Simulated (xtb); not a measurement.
# [C6N6Rh]3− ([Rh(CN)6]3-): GFN2-xTB

Wanted: a geometry optimisation of [C6N6Rh]3− ([Rh(CN)6]3-). 

Program for the calculation: xtb 6.7.1.

2 further runs of the same task are left out: 2 set aside as unsound or not needed.

**1. Starting point**

[C6N6Rh]3−: 13 atoms, total charge -3, spin state singlet. As SMILES, `N#[C][Rh-3]([C]#N)([C]#N)([C]#N)([C]#N)[C]#N`. All atoms were displaced at random from a relaxed shape. The run starts from this shape.

Bond lengths: Rh1–C2 1.880 Å, C2–N3 1.306 Å, Rh1–C4 1.940 Å, C4–N5 1.324 Å, Rh1–C6 1.992 Å, C6–N7 1.196 Å, Rh1–C8 1.837 Å, C8–N9 1.318 Å, Rh1–C10 2.088 Å, C10–N11 1.159 Å, Rh1–C12 1.955 Å, C12–N13 1.116 Å. Some angles: Rh1–C2–N3 175.0°, C2–Rh1–C4 175.9°, C2–Rh1–C6 86.9°, C2–Rh1–C8 88.1°, C2–Rh1–C10 86.8°, C2–Rh1–C12 90.6°, C4–Rh1–C6 90.3°, C4–Rh1–C8 94.4°, C4–Rh1–C10 90.0°, C4–Rh1–C12 92.5°.

**2. A geometry optimisation at GFN2-xTB**

input.inp reads:

```
$opt
   engine=lbfgs
$end
```

struc.tmol reads:

```
$coord
     -0.020560220236     -0.081749552151     -0.009146274443  rh
     -0.012793445864      0.018179165319      3.541951469909  c
      0.177539769409     -0.023016864198      6.001751274550  n
      0.138460233151      0.016724076203     -3.670169387464  c
     -0.023716062864     -0.043369214560     -6.166781057014  n
      3.730092602876      0.169829686820      0.179467290056  c
      5.978564335001     -0.023357014900      0.072319818789  n
     -3.487867508222      0.044748714631      0.109641909751  c
     -5.957380505144     -0.117314197817     -0.164406172842  n
      0.010034445722      3.863015938482      0.097472073508  c
     -0.050795838230      6.048389715306     -0.048830523060  n
     -0.010941514262     -3.776201920317      0.055860304244  c
     -0.029800980985     -5.881092261493     -0.057409879666  n
$end
```

Launch:

```
$ xtb -o tight --input input.inp --chrg -3 -- struc.tmol > run.log
```

The program printed:

```text
* xtb version 6.7.1
[...]
          :  # basis functions                  58          :
[...]
          :  # electrons                        66          :
[...]
          :  Hamiltonian                  GFN2-xTB          :
[...]
          :  net charge                         -3          :
          :  unpaired electrons                  0          :
[...]
   *** convergence criteria satisfied after 17 iterations ***
[...]
   *** GEOMETRY OPTIMIZATION CONVERGED AFTER 37 CYCLES ***
[...]
   *** convergence criteria satisfied after 3 iterations ***
[...]
         ::                     SUMMARY                     ::
         :::::::::::::::::::::::::::::::::::::::::::::::::::::
         :: total energy             -34.639146114244 Eh    ::
         :: gradient norm              0.000099046671 Eh/a0 ::
         :: HOMO-LUMO gap              4.443403704323 eV    ::
         ::.................................................::
         :: SCC energy               -35.221772705765 Eh    ::
         :: -> isotropic ES            0.735267815759 Eh    ::
         :: -> anisotropic ES          0.021374567705 Eh    ::
         :: -> anisotropic XC          0.067024958166 Eh    ::
         :: -> dispersion             -0.021067067328 Eh    ::
         :: repulsion energy           0.582626591521 Eh    ::
         :: add. restraining           0.000000000000 Eh    ::
         :: total charge              -3.000000000000 e     ::
         :::::::::::::::::::::::::::::::::::::::::::::::::::::
[...]
        33        2.0000            0.0646922               1.7604 (HOMO)
        34                          0.2279843               6.2038 (LUMO)
[...]
     #   Z          covCN         q      C6AA      α(0)
     1  45 rh       5.579    -0.612   399.815    39.175
     2   6 c        1.839     0.096    28.765     8.664
     3   7 n        0.912    -0.494    33.104     8.321
     4   6 c        1.839     0.096    28.764     8.664
     5   7 n        0.912    -0.494    33.104     8.321
     6   6 c        1.839     0.096    28.764     8.664
     7   7 n        0.912    -0.494    33.104     8.321
     8   6 c        1.839     0.096    28.764     8.664
     9   7 n        0.912    -0.494    33.104     8.321
    10   6 c        1.839     0.096    28.764     8.664
    11   7 n        0.912    -0.494    33.104     8.321
    12   6 c        1.839     0.096    28.765     8.664
    13   7 n        0.912    -0.494    33.104     8.321
[...]
molecular dipole:
                 x           y           z       tot (Debye)
 q only:       -0.102      -0.049       0.013
   full:       -0.102      -0.049       0.013       0.289
molecular quadrupole (traceless):
[...]
          | TOTAL ENERGY              -34.639146114244 Eh   |
          | GRADIENT NORM               0.000099046671 Eh/α |
          | HOMO-LUMO GAP               4.443403704323 eV   |
           -------------------------------------------------
[...]
```

Standard error:

```text
normal termination of xtb
```

Run time: 0.58 s. Hardware: 1 thread of Intel Xeon at 2.70GHz, shared host.

The path in brief:

```tsv
step	energy from the first frame kept (eV)
0	0.0000
2	-3.2945
4	-2.7557
6	-2.7678
8	-2.7340
10	-2.7490
12	-3.1251
14	-3.2020
16	-3.4600
18	-3.4787
20	-3.4799
22	-3.4794
24	-3.4780
26	-3.4751
28	-3.4799
30	-3.4803
32	-3.4801
34	-3.4802
36	-3.4804
38	-3.4804
```

After the run. Bond lengths: Rh1–C2 1.986 Å, C2–N3 1.166 Å, Rh1–C4 1.986 Å, C4–N5 1.165 Å, Rh1–C6 1.986 Å, C6–N7 1.166 Å, Rh1–C8 1.986 Å, C8–N9 1.166 Å, Rh1–C10 1.986 Å, C10–N11 1.165 Å, Rh1–C12 1.986 Å, C12–N13 1.166 Å. Some angles: Rh1–C2–N3 180.0°, C2–Rh1–C4 180.0°, C2–Rh1–C6 90.0°, C2–Rh1–C8 90.0°, C2–Rh1–C10 90.0°, C2–Rh1–C12 90.0°, C4–Rh1–C6 90.0°, C4–Rh1–C8 90.0°, C4–Rh1–C10 90.0°, C4–Rh1–C12 90.0°.

**3. Outcome**

At GFN2-xTB:

```
                      quantity          value
       total energy at the end   -34.63915 Eh
                   HOMO energy        1.76 eV
                   LUMO energy        6.20 eV
                 HOMO–LUMO gap        4.44 eV
             dispersion energy  -55.31 kJ/mol
mean polarisability (D4 model)    141.1 bohr³
```

**Reading.** At the final geometry: Bond lengths: Rh1–C2 1.986 Å, C2–N3 1.166 Å, Rh1–C4 1.986 Å, C4–N5 1.165 Å, Rh1–C6 1.986 Å, C6–N7 1.166 Å, Rh1–C8 1.986 Å, C8–N9 1.166 Å, Rh1–C10 1.986 Å, C10–N11 1.165 Å, Rh1–C12 1.986 Å, C12–N13 1.166 Å. Some angles: Rh1–C2–N3 180.0°, C2–Rh1–C4 180.0°, C2–Rh1–C6 90.0°, C2–Rh1–C8 90.0°, C2–Rh1–C10 90.0°, C2–Rh1–C12 90.0°, C4–Rh1–C6 90.0°, C4–Rh1–C8 90.0°, C4–Rh1–C10 90.0°, C4–Rh1–C12 90.0°. Mulliken charges run from -0.61 on Rh1 to +0.10 on C6. The HOMO lies at positive energy, 1.76 eV: the electron is unbound at this level or held by a compact basis; values depend on the basis.
